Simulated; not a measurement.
**PaPtSi (BaPtSb type): a single-point run**

The task is a single-point run on PaPtSi (BaPtSb type). The structure is shown as the input types it.

Computed with an electronic-structure code (DFT PBEsol, scalar-relativistic, plane waves, PAW, unless a step's input says otherwise).

### Step 1. Starting point

Symmetry: P-6m2, No. 187, hexagonal system. Conventional cell: a = 4.202 Å, b = 4.202 Å, c = 3.719 Å, α = 90.00°, β = 90.00°, γ = 120.00°. Around Pa (site symmetry -6m2) lie 6 Pt at 3.06 Å and 6 Si at 3.06 Å. Around Pt (site symmetry -6m2) lie 3 Si at 2.43 Å. Si (site symmetry -6m2) is surrounded by 3 Pt at 2.43 Å and 6 Pa at 3.06 Å.

As a file:

```cif
data_structure
_symmetry_space_group_name_H-M 'P 1'
_symmetry_Int_Tables_number 1
_cell_length_a 4.2018
_cell_length_b 4.2018
_cell_length_c 3.7194
_cell_angle_alpha 90.000
_cell_angle_beta 90.000
_cell_angle_gamma 120.000
_cell_volume 56.87
loop_
_atom_site_label
_atom_site_type_symbol
_atom_site_fract_x
_atom_site_fract_y
_atom_site_fract_z
_atom_site_occupancy
Pa1 Pa 0.00000 0.00000 0.00000 1
Pt1 Pt 0.66667 0.33333 0.50000 1
Si1 Si 0.33333 0.66667 0.50000 1
```

### Step 2. The run

Contents of input.yaml:

```yaml
crystal:
  lattice:
    - [4.201795535449, -1.077349392852e-10, 0.0]
    - [-2.100897767631, 3.638861675261, 0.0]
    - [0.0, 0.0, 3.7193846717]
  atoms:
    - { symbol: Pa, position: [0.0, 0.0, 0.0], spin: 2.0 }
    - { symbol: Pt, position: [0.6666666666667, 0.3333333333333, 0.5] }
    - { symbol: Si, position: [0.3333333333333, 0.6666666666667, 0.5] }
basis:
  ecutwfc: "80 eV"
  ecutrho_ratio: 4
kpoints:
  mp_grid: { grid: [8, 8, 8] }
hamiltonian:
  xc: pbesol
scf:
  occupations: { method: gaussian, width: 0.05 }
  max_iter: 80
output:
  forces: true
  stress: true
magnetization:
  spin_polarized: true
```

Command:

```
> dft run input.yaml --threads 4 --pin off --max-ram 4096MiB --backend cpu --events-out ev --progress --plain --runs-dir out
```

**Question.** How will this run end, and is anything wrong with its input?

This run ends as converged, with warnings (cutoff below recommended, seeded moment not kept). It gives a pressure of 34 GPa, which is large and calls for a look at the input.

Look at the input: basis.ecutwfc is 80 eV. With so few plane waves the basis is incomplete by a wide margin. The potentials' recommended cutoff is 420 eV.

To check: set basis.ecutwfc to 420.

The run behind this (3 atoms in its input) took 1.2 s (wall time) on 4 threads (processor not recorded). The program was a development build.
